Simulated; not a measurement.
# PdPt3: one candidate of a structure search, part 2 of 4

Where does this trial cell of PdPt3 go when cell and atoms are let free?

DFT PBE, scalar-relativistic, plane waves, PAW. Earlier steps stand in the parts before.

## 3. A loose first relaxation

input.yaml

```yaml
crystal:
  lattice:
    - [5.144736, 0.0, 0.0]
    - [0.0, 5.144736, 0.0]
    - [0.0, 0.0, 5.144736]
  atoms:
    - { symbol: Pd, position: [0.0, 0.0, 0.0] }
    - { symbol: Pd, position: [0.5, 0.5, 0.5] }
    - { symbol: Pt, position: [0.25, 0.0, 0.5] }
    - { symbol: Pt, position: [0.5, 0.75, 0.0] }
    - { symbol: Pt, position: [0.75, 0.0, 0.5] }
    - { symbol: Pt, position: [0.5, 0.25, 0.0] }
    - { symbol: Pt, position: [0.0, 0.5, 0.75] }
    - { symbol: Pt, position: [0.0, 0.5, 0.25] }
basis:
  ecutwfc: 420
kpoints:
  mp_grid: { grid: [4, 4, 4] }
hamiltonian:
  xc: pbe
scf:
  occupations: { method: gaussian, width: 0.1 }
  lower_state_search: "off"
output:
  forces: true
  stress: true
  eigenvalues: true
relax:
  adjacent_minimum: "off"
  f_tol: 0.04
  max_steps: 70
  cell: { stress_tol: 0.4 }
```

On the command line:

```sh
> dft run input.yaml --threads 1 --pin off --max-ram 2560MiB --backend cpu --events-out ev --progress --plain --runs-dir out
```

Log:

```text
Warning: RAYON_NUM_THREADS=1 ignored (pool sized by the plan → 1); use --threads N
Engine: dft, x86_64-unknown-linux-gnu
Pseudopotentials: kind: paw
Pseudopotential: Pd, paw, valence charge 18, recommended cutoff 420 eV (normal), Pd.paw
Pseudopotential: Pt, paw, valence charge 18, recommended cutoff 420 eV (normal), Pt.paw
Functional definition: PBE
  parameter kappa = 0.804
  parameter beta = 0.06672455060314922
  exchange = pbe_x(kappa = kappa, mu = beta*pi^2/3)
  correlation = pbe_c(beta = beta)
Crystal: 8 atoms, lattice volume = 136.172 Å³
Basis set: ecut = 420 eV, 2601 PW (Γ), exchange–correlation on 72×72×72 points (8 copies of the dense FFT grid, shifted against one another)
Bands: 87, of which v1, the nominal top of the filled ones, is band 72 counted from 1 (71 counted from 0)
Symmetry: 48 space group operations
Space group: Pm-3n (ITA 223), of the structure as read, at distance tolerance 5.1e-5 Å
k-points: 10 of 64
Non-local potential: Pd, projectors of the file, l = 0: 2, l = 1: 2, l = 2: 2, l = 3: 1
Non-local potential: Pt, projectors of the file, l = 0: 3, l = 1: 2, l = 2: 2, l = 3: 1
PAW form: soft (Blöchl's): semilocal exchange-correlation on the pseudo side does not see the compensation charge
PAW one-centre angular grid: Pd, 590 points (default); XC on 64 Gauss nodes
PAW one-centre angular grid: Pt, 590 points (default); XC on 64 Gauss nodes
Initial density: superposition of atomic densities (neutral atoms: chi_scale 0, normalization atom), corrected by the library's trained network
Initial wavefunctions: pseudopotential atomic-orbital guess
Functional: x = pbe(κ = 0.804, μ = 0.2195149727645171), c = pbe(β = 0.06672455060314922)
SCF iter   1: F=—  HF=-89081.560081 eV  |F-HF|=—  |Δ(HF+E_count)|=         —  Δρ=7.63e-3  dr2=2.86e-2  ethr=1.77e-3  ⟨swp⟩=5.3  Hψ=3031  notcnv=0  defer=26
preconditioner: auto → Kerker (q_TF=auto, 2.754 Å⁻¹)  [metal: Δε(μ)=0.008 eV  Ē_g=7.785 eV  σ=0.100 eV  W_gap=0.04  n_scr=56 (ndim 8)  ℏωp=28.5 eV  f_vac=0.000  D(μ)=17.72/eV (n_scr^D=250)]
SCF iter   2: F=—  HF=-89081.560950 eV  |F-HF|=—  |Δ(HF+E_count)|=   8.69e-4  Δρ=3.88e-3  dr2=7.23e-3  ethr=1.99e-5  ⟨swp⟩=1.7  Hψ=1078  notcnv=0  defer=26
SCF iter   3: F=—  HF=-89081.560867 eV  |F-HF|=—  |Δ(HF+E_count)|=   8.33e-5  Δρ=3.72e-4  dr2=1.79e-4  ethr=5.02e-6  ⟨swp⟩=1.0  Hψ=801  notcnv=0  defer=26
SCF iter   4: F=—  HF=-89081.560861 eV  |F-HF|=—  |Δ(HF+E_count)|=   6.04e-6  Δρ=1.13e-4  dr2=1.43e-5  ethr=1.24e-7  ⟨swp⟩=1.9  Hψ=921  notcnv=0  defer=26
SCF iter   5: F=—  HF=-89081.560834 eV  |F-HF|=—  |Δ(HF+E_count)|=   2.67e-5  Δρ=2.31e-5  dr2=5.28e-7  ethr=9.90e-9  ⟨swp⟩=2.0  Hψ=1136  notcnv=0  defer=26
SCF iter   6: F=-89081.560834 eV  HF=-89081.560834 eV  |F-HF|=2.80e-8  |Δ(HF+E_count)|=   9.21e-8  Δρ=7.61e-6  dr2=6.70e-8  ethr=6.94e-11  ⟨swp⟩=8.4  Hψ=3379  notcnv=0
SCF 1 converged in 6 iterations: F = -89081.560834 eV  dr2 = 6.70e-8
relax step   1: F+E_penalty+E_count = -89081.56083437 eV  Δ(F+E_penalty+E_count) = +0.000e0 eV  max|allowed force component| = 1.554e-17 eV/Å  Δτ_max = 0.0000 Å  P = -9.418 GPa  Ω = 136.172 Å³  (6 SCF iters, dr2 threshold 1.00e-7 eV, accepted)
Crystal: 8 atoms, lattice volume = 116.774 Å³
Basis set: ecut = 420 eV, 2301 PW (Γ), exchange–correlation on 72×72×72 points (8 copies of the dense FFT grid, shifted against one another)
Initial density: handed on by an earlier stage of this run
Initial wavefunctions: those handed on with the density
iter 1 solved again at ethr=3.95e-4 eV; its pass at ethr=3.10e-3 eV (dr2=5.69e-1 eV) is discarded
SCF iter   1: F=—  HF=-89080.892094 eV  |F-HF|=—  |Δ(HF+E_count)|=         —  Δρ=1.80e-2  dr2=5.70e-1  ethr=3.95e-4  ⟨swp⟩=2.0  Hψ=4231  notcnv=0
preconditioner: auto → Kerker (q_TF=auto, 2.825 Å⁻¹)  [metal: Δε(μ)=0.008 eV  Ē_g=9.024 eV  σ=0.100 eV  W_gap=0.05  n_scr=32 (ndim 8)  ℏωp=30.7 eV  f_vac=0.000  D(μ)=15.64/eV (n_scr^D=250)]
SCF iter   2: F=—  HF=-89080.847438 eV  |F-HF|=—  |Δ(HF+E_count)|=   4.47e-2  Δρ=8.77e-3  dr2=1.41e-1  ethr=3.95e-4  ⟨swp⟩=1.0  Hψ=870  notcnv=0
SCF iter   3: F=—  HF=-89080.831631 eV  |F-HF|=—  |Δ(HF+E_count)|=   1.58e-2  Δρ=1.92e-3  dr2=6.96e-3  ethr=9.77e-5  ⟨swp⟩=1.0  Hψ=870  notcnv=0
SCF iter   4: F=—  HF=-89080.830728 eV  |F-HF|=—  |Δ(HF+E_count)|=   9.04e-4  Δρ=3.67e-4  dr2=1.12e-4  ethr=4.84e-6  ⟨swp⟩=1.3  Hψ=899  notcnv=0
SCF iter   5: F=—  HF=-89080.830737 eV  |F-HF|=—  |Δ(HF+E_count)|=   9.12e-6  Δρ=7.98e-5  dr2=8.62e-6  ethr=7.81e-8  ⟨swp⟩=2.2  Hψ=1518  notcnv=0
SCF iter   6: F=-89080.830736 eV  HF=-89080.830736 eV  |F-HF|=1.76e-8  |Δ(HF+E_count)|=   5.08e-7  Δρ=1.43e-5  dr2=1.21e-7  ethr=5.56e-10  ⟨swp⟩=6.1  Hψ=3398  notcnv=0
SCF 2 converged in 6 iterations: F = -89080.830736 eV  dr2 = 1.21e-7
relax step   2: F+E_penalty+E_count = -89080.83073634 eV  Δ(F+E_penalty+E_count) = +7.301e-1 eV  max|allowed force component| = 5.269e-17 eV/Å  Δτ_max = 0.0000 Å  P = +27.442 GPa  Ω = 116.774 Å³  energy of the carried Pulay correction = +7.941e-3 eV  (6 SCF iters, dr2 threshold 8.00e-7 eV, rejected (line search))
Crystal: 8 atoms, lattice volume = 130.630 Å³
Basis set: ecut = 420 eV, 2517 PW (Γ), exchange–correlation on 72×72×72 points (8 copies of the dense FFT grid, shifted against one another)
iter 1 solved again at ethr=2.72e-4 eV; its pass at ethr=3.10e-3 eV (dr2=3.92e-1 eV) is discarded
SCF iter   1: F=—  HF=-89081.808449 eV  |F-HF|=—  |Δ(HF+E_count)|=         —  Δρ=1.36e-2  dr2=3.92e-1  ethr=2.72e-4  ⟨swp⟩=1.6  Hψ=3621  notcnv=0
preconditioner: auto → Kerker (q_TF=auto, 2.773 Å⁻¹)  [metal: Δε(μ)=0.044 eV  Ē_g=8.173 eV  σ=0.100 eV  W_gap=0.24  n_scr=56 (ndim 8)  ℏωp=29.1 eV  f_vac=0.000  D(μ)=17.00/eV (n_scr^D=250)]
SCF iter   2: F=—  HF=-89081.779738 eV  |F-HF|=—  |Δ(HF+E_count)|=   2.87e-2  Δρ=6.42e-3  dr2=9.16e-2  ethr=2.72e-4  ⟨swp⟩=1.0  Hψ=870  notcnv=0
SCF iter   3: F=—  HF=-89081.770504 eV  |F-HF|=—  |Δ(HF+E_count)|=   9.23e-3  Δρ=1.42e-3  dr2=3.45e-3  ethr=6.36e-5  ⟨swp⟩=1.0  Hψ=870  notcnv=0
SCF iter   4: F=—  HF=-89081.770160 eV  |F-HF|=—  |Δ(HF+E_count)|=   3.44e-4  Δρ=2.44e-4  dr2=5.80e-5  ethr=2.40e-6  ⟨swp⟩=2.3  Hψ=1439  notcnv=0
SCF iter   5: F=—  HF=-89081.770186 eV  |F-HF|=—  |Δ(HF+E_count)|=   2.55e-5  Δρ=6.16e-5  dr2=6.73e-6  ethr=4.03e-8  ⟨swp⟩=2.3  Hψ=1395  notcnv=0
SCF iter   6: F=—  HF=-89081.770187 eV  |F-HF|=—  |Δ(HF+E_count)|=   1.29e-6  Δρ=1.61e-5  dr2=3.12e-7  ethr=4.67e-9  ⟨swp⟩=1.1  Hψ=874  notcnv=0
SCF iter   7: F=—  HF=-89081.770187 eV  |F-HF|=—  |Δ(HF+E_count)|=   1.11e-8  Δρ=2.45e-6  dr2=6.87e-9  ethr=2.16e-10  ⟨swp⟩=2.1  Hψ=1138  notcnv=0
SCF iter   8: F=-89081.770187 eV  HF=-89081.770187 eV  |F-HF|=5.82e-11  |Δ(HF+E_count)|=   1.69e-9  Δρ=4.28e-7  dr2=1.43e-10  ethr=3.56e-12  ⟨swp⟩=3.6  Hψ=2396  notcnv=0
SCF 3 converged in 8 iterations: F = -89081.770187 eV  dr2 = 1.43e-10
relax step   3: F+E_penalty+E_count = -89081.77018713 eV  Δ(F+E_penalty+E_count) = -2.094e-1 eV  max|allowed force component| = 8.202e-17 eV/Å  Δτ_max = 0.0000 Å  P = -2.224 GPa  Ω = 130.630 Å³  energy of the carried Pulay correction = +2.151e-3 eV  (8 SCF iters, accepted)
Crystal: 8 atoms, lattice volume = 129.210 Å³
iter 1 solved again at ethr=2.66e-6 eV; its pass at ethr=3.10e-3 eV (dr2=3.83e-3 eV) is discarded
SCF iter   1: F=—  HF=-89081.781256 eV  |F-HF|=—  |Δ(HF+E_count)|=         —  Δρ=1.36e-3  dr2=3.78e-3  ethr=2.66e-6  ⟨swp⟩=1.1  Hψ=3457  notcnv=0
preconditioner: auto → Kerker (q_TF=auto, 2.778 Å⁻¹)  [metal: Δε(μ)=0.006 eV  Ē_g=8.219 eV  σ=0.100 eV  W_gap=0.03  n_scr=32 (ndim 8)  ℏωp=29.2 eV  f_vac=0.000  D(μ)=17.01/eV (n_scr^D=250)]
SCF iter   2: F=—  HF=-89081.780961 eV  |F-HF|=—  |Δ(HF+E_count)|=   2.95e-4  Δρ=6.47e-4  dr2=9.02e-4  ethr=2.62e-6  ⟨swp⟩=1.0  Hψ=870  notcnv=0
SCF iter   3: F=—  HF=-89081.780857 eV  |F-HF|=—  |Δ(HF+E_count)|=   1.04e-4  Δρ=1.42e-4  dr2=4.03e-5  ethr=6.26e-7  ⟨swp⟩=1.0  Hψ=870  notcnv=0
SCF iter   4: F=—  HF=-89081.780869 eV  |F-HF|=—  |Δ(HF+E_count)|=   1.18e-5  Δρ=2.59e-5  dr2=6.07e-7  ethr=2.80e-8  ⟨swp⟩=1.6  Hψ=1037  notcnv=0
iter 5 did not close the SCF: its close was put off for the readings that it lacked (scf_convergence_deferred on its scf_iter line)
SCF iter   5: F=-89081.780869 eV  HF=-89081.780869 eV  |F-HF|=3.36e-8  |Δ(HF+E_count)|=   7.03e-8  Δρ=5.59e-6  dr2=5.41e-8  ethr=4.21e-10  ⟨swp⟩=2.3  Hψ=1427  notcnv=0
SCF iter   6: F=-89081.780869 eV  HF=-89081.780869 eV  |F-HF|=1.89e-10  |Δ(HF+E_count)|=   1.78e-9  Δρ=1.15e-6  dr2=1.02e-9  ethr=3.75e-11  ⟨swp⟩=2.0  Hψ=2023  notcnv=0
SCF 4 converged in 6 iterations: F = -89081.780869 eV  dr2 = 1.02e-9
relax step   4: F+E_penalty+E_count = -89081.78086920 eV  Δ(F+E_penalty+E_count) = -1.068e-2 eV  max|allowed force component| = 6.418e-17 eV/Å  Δτ_max = 0.0000 Å  P = -0.034 GPa  Ω = 129.210 Å³  energy of the carried Pulay correction = +2.716e-3 eV  (6 SCF iters, dr2 threshold 8.00e-7 eV, accepted)
Initial wavefunctions: pseudopotential atomic-orbital guess (no wavefunctions were taken with the density)
iter 1 solved again at ethr=4.48e-8 eV; its pass at ethr=3.10e-3 eV (dr2=6.46e-5 eV) is discarded
SCF iter   1: F=—  HF=-89081.777508 eV  |F-HF|=—  |Δ(HF+E_count)|=         —  Δρ=1.63e-4  dr2=5.87e-6  ethr=4.48e-8  ⟨swp⟩=3.0  Hψ=4972  notcnv=0
preconditioner: auto → Kerker (q_TF=auto, 2.778 Å⁻¹)  [metal: Δε(μ)=0.002 eV  Ē_g=8.221 eV  σ=0.100 eV  W_gap=0.01  n_scr=32 (ndim 8)  ℏωp=29.2 eV  f_vac=0.000  D(μ)=17.03/eV (n_scr^D=250)]
SCF iter   2: F=—  HF=-89081.777530 eV  |F-HF|=—  |Δ(HF+E_count)|=   2.24e-5  Δρ=8.45e-5  dr2=1.60e-6  ethr=4.08e-9  ⟨swp⟩=2.0  Hψ=1588  notcnv=0
SCF iter   3: F=—  HF=-89081.777531 eV  |F-HF|=—  |Δ(HF+E_count)|=   5.67e-7  Δρ=8.99e-6  dr2=1.82e-8  ethr=1.11e-9  ⟨swp⟩=3.0  Hψ=1592  notcnv=0
iter 4 did not close the SCF: its close was put off for the readings that it lacked (scf_convergence_deferred on its scf_iter line)
SCF iter   4: F=-89081.777531 eV  HF=-89081.777531 eV  |F-HF|=3.78e-10  |Δ(HF+E_count)|=   1.67e-8  Δρ=1.13e-6  dr2=4.76e-10  ethr=1.27e-11  ⟨swp⟩=2.0  Hψ=1514  notcnv=0
iter 5 did not close the SCF: its close was put off for the readings that it lacked (scf_convergence_deferred on its scf_iter line)
SCF iter   5: F=-89081.777531 eV  HF=-89081.777531 eV  |F-HF|=2.91e-11  |Δ(HF+E_count)|=  5.24e-10  Δρ=2.45e-7  dr2=7.07e-11  ethr=1.00e-12  ⟨swp⟩=1.0  Hψ=870  notcnv=0
SCF iter   6: F=-89081.777531 eV  HF=-89081.777531 eV  |F-HF|=0.00e0  |Δ(HF+E_count)|=    0.00e0  Δρ=4.28e-8  dr2=3.62e-12  ethr=1.00e-12  ⟨swp⟩=1.3  Hψ=1822  notcnv=0
SCF 5 converged in 6 iterations: F = -89081.777531 eV  dr2 = 3.62e-12
relax step   5: F+E_penalty+E_count = -89081.77753076 eV  Δ(F+E_penalty+E_count) = +3.338e-3 eV  max|allowed force component| = 8.384e-17 eV/Å  Δτ_max = 0.0000 Å  P = -0.012 GPa  Ω = 129.210 Å³  stress off target by 1.16e-2 GPa  SCF on the basis re-selected at this cell (its energy is not comparable with the rows above)  (6 SCF iters)
basis re-selected at this cell: Δ(F+E_penalty+E_count) = +3.338e-3 eV, ΔP = +0.023 GPa vs the last step (what re-selecting the basis moved, of the pressure what is left beyond the Pulay correction that the steps carried, after the strain that the cell walked since its last selection, with what the two solves' SCF thresholds leave and, on support functions, any second-order correction that the steps lacked; it is no measure of the basis error at this ecutwfc). This SCF's stress stands 1.16e-2 GPa from its target on what of the cell is left free (relax.cell.stress_tol is 4.00e-1 GPa) and its largest allowed force component is 8.38e-17 eV/Å (relax.f_tol is 4.00e-2 eV/Å): within both
SCF converged after 6 iterations
Free energy (F): -89081.777531 eV
Harris-Foulkes:  -89081.777531 eV  (|F-HF|=0.00e0)
Internal energy: -89081.692404 eV  (E = F + TS)
E sigma→0 (E₀):  -89081.734967 eV
Entropy (-TS):   -0.085127 eV (-10.641 meV/atom)
Fermi energy:    20.330214 eV
--- Per-component energies (eV) ---
  E_band       = -1295.764349
  E_kinetic    = 4848.461168
  E_local      = -13170.421892  (includes V_loc(G=0)·N_el)
  E_nonlocal   = 1638.343092
  E_hartree    = 5006.459565
  E_xc         = -1903.764981
  E_vxc        = -2234.413919  (∫ρ·V_xc dr)
  E_paw        = -64225.572626  (= ΣΔE_a)
  E_vpaw       = -2390.653665  (= ΣTr[D̂ρ^β])
  E_aug_tail   = 0.001703  (compensation charges beyond the density's cutoff)
  E_ewald      = -21275.198434
  E_smearing   = -0.085127  (= −TS)
  E_closure    = 0.000000  (closes the sum)
  Σ components = -89081.777531   (vs F -89081.777531, Δ=0.00e0)
--- Forces (eV/Å), atoms counted from 1 ---
  atom   1  Pd    -0.00000000    -0.00000000     0.00000000
  atom   2  Pd    -0.00000000    -0.00000000     0.00000000
  atom   3  Pt    -0.00000000    -0.00000000    -0.00000000
  atom   4  Pt     0.00000000    -0.00000000     0.00000000
  atom   5  Pt     0.00000000     0.00000000     0.00000000
  atom   6  Pt    -0.00000000     0.00000000    -0.00000000
  atom   7  Pt    -0.00000000     0.00000000    -0.00000000
  atom   8  Pt     0.00000000    -0.00000000     0.00000000
  max |Σ_I F_I| component: 5.09e-17 eV/Å
--- Stress (GPa, compression-positive) ---
       -0.011619      -0.000000       0.000000
       -0.000000      -0.011619       0.000000
        0.000000       0.000000      -0.011619
  P = ⅓ Tr σ = -0.0116 GPa (-0.116 kbar)
--- Band table (eV; the first three rows and the last of 10) ---
  k-point 0: bands = ["-77.5982", "-77.5921", "-77.5921", "-77.5529", "-77.5529", "-77.5529", "-63.9269", "-63.9269", "-32.3330", "-32.3330", "-32.2961", "-31.8015", "-31.8015", "-31.8015", "-31.7126", "-31.7126", "-31.7126", "-31.6980", "-31.6980", "-31.6980", "-31.6730", "-31.6730", "-31.6730", "-31.6666", "-31.6666", "-31.6666", "-29.6476", "-29.6476", "-29.6476", "-29.6462", "-29.6462", "-29.6462", "11.5388", "13.7821", "13.7821", "15.0708", "15.1654", "15.1654", "15.1654", "15.6174", "16.2081", "16.2081", "16.2081", "16.2201", "16.2201", "16.2201", "16.5882", "16.7187", "16.7187", "16.9562", "16.9562", "17.6793", "17.6793", "17.6793", "17.7155", "17.7155", "17.7155", "18.7346", "18.7346", "18.7346", "18.9765", "18.9765", "18.9765", "19.0313", "19.0313", "19.6955", "19.6955", "20.2544", "20.2544", "20.2544", "20.5303", "20.5303", "20.5303", "22.9388", "22.9388", "22.9388", "23.1385", "23.1385", "24.8171", "27.5344", "27.5344", "28.6558", "28.8729", "28.8729", "28.8729", "29.4133", "29.4133"]
  k-point 1: bands = ["-77.5964", "-77.5928", "-77.5873", "-77.5589", "-77.5529", "-77.5529", "-63.9269", "-63.9269", "-32.3305", "-32.3160", "-32.2249", "-31.7979", "-31.7979", "-31.7857", "-31.7679", "-31.7210", "-31.7210", "-31.7201", "-31.6944", "-31.6888", "-31.6888", "-31.6779", "-31.6779", "-31.6767", "-31.6668", "-31.6668", "-29.6494", "-29.6483", "-29.6471", "-29.6471", "-29.6459", "-29.6459", "11.9988", "13.6561", "14.1936", "14.7732", "15.2675", "15.2675", "15.2753", "15.6440", "15.8074", "15.9180", "15.9180", "16.2409", "16.3806", "16.3806", "16.4761", "16.7245", "16.9564", "17.0011", "17.2855", "17.3768", "17.3768", "17.6117", "18.0076", "18.0533", "18.0533", "18.1646", "18.6159", "18.6159", "18.7126", "19.0219", "19.3046", "19.3046", "19.4662", "19.4868", "19.8825", "20.2258", "20.2258", "20.4178", "20.4226", "20.4226", "20.4382", "20.5743", "22.9880", "23.0323", "23.0323", "23.9060", "25.1785", "25.9126", "27.0973", "27.2108", "27.2108", "28.8660", "29.2449", "29.2449", "30.4683"]
  k-point 2: bands = ["-77.5943", "-77.5943", "-77.5734", "-77.5734", "-77.5529", "-77.5529", "-63.9269", "-63.9269", "-32.3232", "-32.3232", "-31.9995", "-31.9995", "-31.7943", "-31.7943", "-31.7509", "-31.7509", "-31.7241", "-31.7241", "-31.6904", "-31.6904", "-31.6856", "-31.6856", "-31.6768", "-31.6768", "-31.6675", "-31.6675", "-29.6508", "-29.6508", "-29.6469", "-29.6469", "-29.6454", "-29.6454", "13.0560", "13.0560", "14.4463", "14.4463", "15.3444", "15.3444", "15.4934", "15.4934", "15.5260", "15.5260", "16.3301", "16.3301", "16.4160", "16.4160", "16.6426", "16.6426", "17.1117", "17.1117", "17.4053", "17.4053", "17.6535", "17.6535", "17.9203", "17.9203", "18.2168", "18.2168", "18.3888", "18.3888", "18.5170", "18.5170", "19.2568", "19.2568", "19.6187", "19.6187", "19.6597", "19.6597", "19.9348", "19.9348", "20.5673", "20.5673", "20.9267", "20.9267", "22.9534", "22.9534", "23.1989", "23.1989", "24.7661", "24.7661", "26.1476", "26.1476", "29.5075", "29.5075", "30.0357", "30.0357", "30.9472"]
  k-point 9: bands = ["-77.5735", "-77.5735", "-77.5735", "-77.5735", "-77.5735", "-77.5735", "-63.9270", "-63.9270", "-32.0034", "-32.0034", "-32.0034", "-32.0034", "-32.0034", "-32.0034", "-31.7692", "-31.7692", "-31.7174", "-31.7174", "-31.7174", "-31.7174", "-31.7174", "-31.7174", "-31.6939", "-31.6939", "-31.6939", "-31.6939", "-29.6492", "-29.6492", "-29.6492", "-29.6492", "-29.6492", "-29.6492", "15.0267", "15.0267", "15.0267", "15.0267", "15.0267", "15.0267", "15.9165", "15.9165", "16.0300", "16.0300", "16.0300", "16.0300", "16.6906", "16.6906", "16.6906", "16.6906", "16.6906", "16.6906", "16.9591", "16.9591", "16.9591", "16.9591", "16.9591", "16.9591", "18.5953", "18.5953", "18.5953", "18.5953", "18.5953", "18.5953", "19.7296", "19.7296", "19.7296", "19.7296", "19.7296", "19.7296", "19.7940", "19.7940", "19.7940", "19.7940", "20.8906", "20.8906", "20.8906", "20.8906", "20.8906", "20.8906", "21.7172", "21.7172", "31.6365", "31.6365", "31.6365", "31.6365", "31.6365", "31.6365", "32.5582"]
--- Relaxed structure (4 steps of the walk, 3 accepted, 1 SCFs on fresh bases) ---
  F+E_penalty+E_count = -89081.77753076 eV   max|allowed force component| = 8.384e-17 eV/Å   (the final SCF, on the basis selected at the relaxed cell)
  cell:  # Å, volume = 129.2104 Å³
    - [5.05552051596783, 8.9876730738071e-34, 4.49383653690355e-34]
    - [-1.2839532962581572e-34, 5.05552051596783, 1.2839532962581572e-34]
    - [1.925929944387236e-34, 1.2839532962581572e-34, 5.05552051596783]
  atoms:
    - { symbol: Pd, position: [-1.6146264348279154e-36, 7.555233129006095e-37, -5.36177834961723e-37] }
    - { symbol: Pd, position: [0.49999999999999994, 0.49999999999999994, 0.49999999999999994] }
    - { symbol: Pt, position: [0.24999999999999997, -5.1911763112203253e-36, 0.49999999999999994] }
    - { symbol: Pt, position: [0.49999999999999994, 0.75, -7.311515931296155e-37] }
    - { symbol: Pt, position: [0.75, 4.167564080838857e-36, 0.49999999999999994] }
    - { symbol: Pt, position: [0.49999999999999994, 0.24999999999999997, -7.311515931296155e-37] }
    - { symbol: Pt, position: [5.550659177842377e-36, 0.49999999999999994, 0.75] }
    - { symbol: Pt, position: [-3.808081214216783e-36, 0.49999999999999994, 0.24999999999999997] }
```

Wall time 36 s (1 thread of Intel Xeon Platinum 8259CL at 2.50GHz (Skylake/Cascade Lake), shared host); peak memory 0.48 GiB.

The steps of the relaxation:

| step | E - E(step 1) (eV/cell) | largest force component (eV/Å) | pressure (GPa) | volume (Å³) |
| --- | --- | --- | --- | --- |
| 1 | 0.0000 | 0.0000 | -9.42 | 136.17 |
| 2 | 0.7301 | 0.0000 | 27.44 | 116.77 |
| 3 | -0.2094 | 0.0000 | -2.22 | 130.63 |
| 4 | -0.2200 | 0.0000 | -0.03 | 129.21 |
| 5 | -0.2167 | 0.0000 | -0.01 | 129.21 |

Step 1 is the start. Step 5 repeats the geometry before it on a plane-wave basis chosen anew for that cell, so its energy need not be comparable with the rows above. Step 2 was tried and not accepted.

|  | before | after | change |
| --- | --- | --- | --- |
| a (Å) | 5.145 | 5.056 | -1.7 % |
| b (Å) | 5.145 | 5.056 | -1.7 % |
| c (Å) | 5.145 | 5.056 | -1.7 % |
| volume (Å³/atom) | 17.02 | 16.15 | -5.1 % |
| shortest distance (Å) | 2.572 | 2.528 | -1.7 % |
| space group (0.01 Å) | Pm-3n | Pm-3n | same |

Forces and stress were held to the start's 48 operations: a distortion of lower symmetry was not tested.

(Continued in part 3 of 4.)
